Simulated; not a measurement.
C2H3FSi, SMILES FC#C[SiH3]: vertical energies of changing the electron count, run with the program's Python interface.

`c2h3fsi.xyz`
```text
7

F     1.89460   -2.42370    1.34110
C     1.08670   -1.41430    0.78500
C     0.38240   -0.54580    0.28660
Si   -0.55710    0.80260   -0.45530
H    -1.55990    0.21530   -1.47630
H    -1.43420    1.49110    0.59240
H     0.24870    1.80690   -1.11920
```

`ip_c2h3fsi.py`:
```python
'''Vertical ionisation energy and electron affinity of C2H3FSi.'''

import dft as az


def single_point(molecule, charge=0, unpaired=0):
    calc = (
        molecule.calculation()
        .basis(gaussian='def2-SVPD')
        .functional('hf')
    )
    if charge:
        calc = calc.charge(charge)
    if unpaired:
        calc = calc.spin('collinear', total=unpaired)
    report = calc.run().report
    if report['published_state_doubts']:
        print('  doubts:', report['published_state_doubts'])
    return report['free_energy_ev']


def main() -> None:
    mol = az.Crystal.molecule_from_extxyz('c2h3fsi.xyz')

    # total-energy differences at one geometry
    parent = single_point(mol, 0, 0)
    cation = single_point(mol, 1, 1)
    print(f'E(N)   = {parent:.5f} eV')
    print(f'E(N-1) = {cation:.5f} eV  (1 unpaired)')
    print(f'vertical ionisation energy {cation - parent:.3f} eV')
    anion = single_point(mol, -1, 1)
    print(f'E(N+1) = {anion:.5f} eV  (1 unpaired)')
    print(f'vertical electron affinity {parent - anion:.3f} eV' + ('' if anion < parent else ' (unbound in this basis)'))
    print(f'fundamental gap IP - EA = {cation + anion - 2 * parent:.3f} eV')


if __name__ == '__main__':
    main()
```

What does it cost to change the electron count at this fixed geometry?

At this unrelaxed geometry removing an electron costs 10.16 eV and an added one is unbound in this basis (by 1.88 eV).

The output:

Output of `python ip_c2h3fsi.py`:
```text
E(N)   = -12667.31185 eV
E(N-1) = -12657.14801 eV  (1 unpaired)
vertical ionisation energy 10.164 eV
E(N+1) = -12665.43339 eV  (1 unpaired)
vertical electron affinity -1.878 eV (unbound in this basis)
fundamental gap IP - EA = 12.042 eV
```

Notes:
- These settings explore the input space; basis and method may be short of convergence.
- The geometry is a force-field or estimated start, not a minimum of this method, and the basis set is short of its limit. All parts are taken at fixed geometry, without zero-point energy. At an unrelaxed start these energies can be a whole eV from those at the minimum, and a small affinity can change sign.
- The expectation value of S² is noticeably off S(S+1) in at least one run, so that state is spin-contaminated.
- Hartree-Fock leaves correlation out, so bond, atomisation and ionisation energies come out well too low.
- A negative electron affinity means that the anion is unbound here; its size hangs on the basis and tends to about zero as the basis grows, and so does its part in any gap built on it.
- Finished in 31 s on 1 thread of Arm Neoverse V1, on a shared host, peak memory 0.38 GiB.
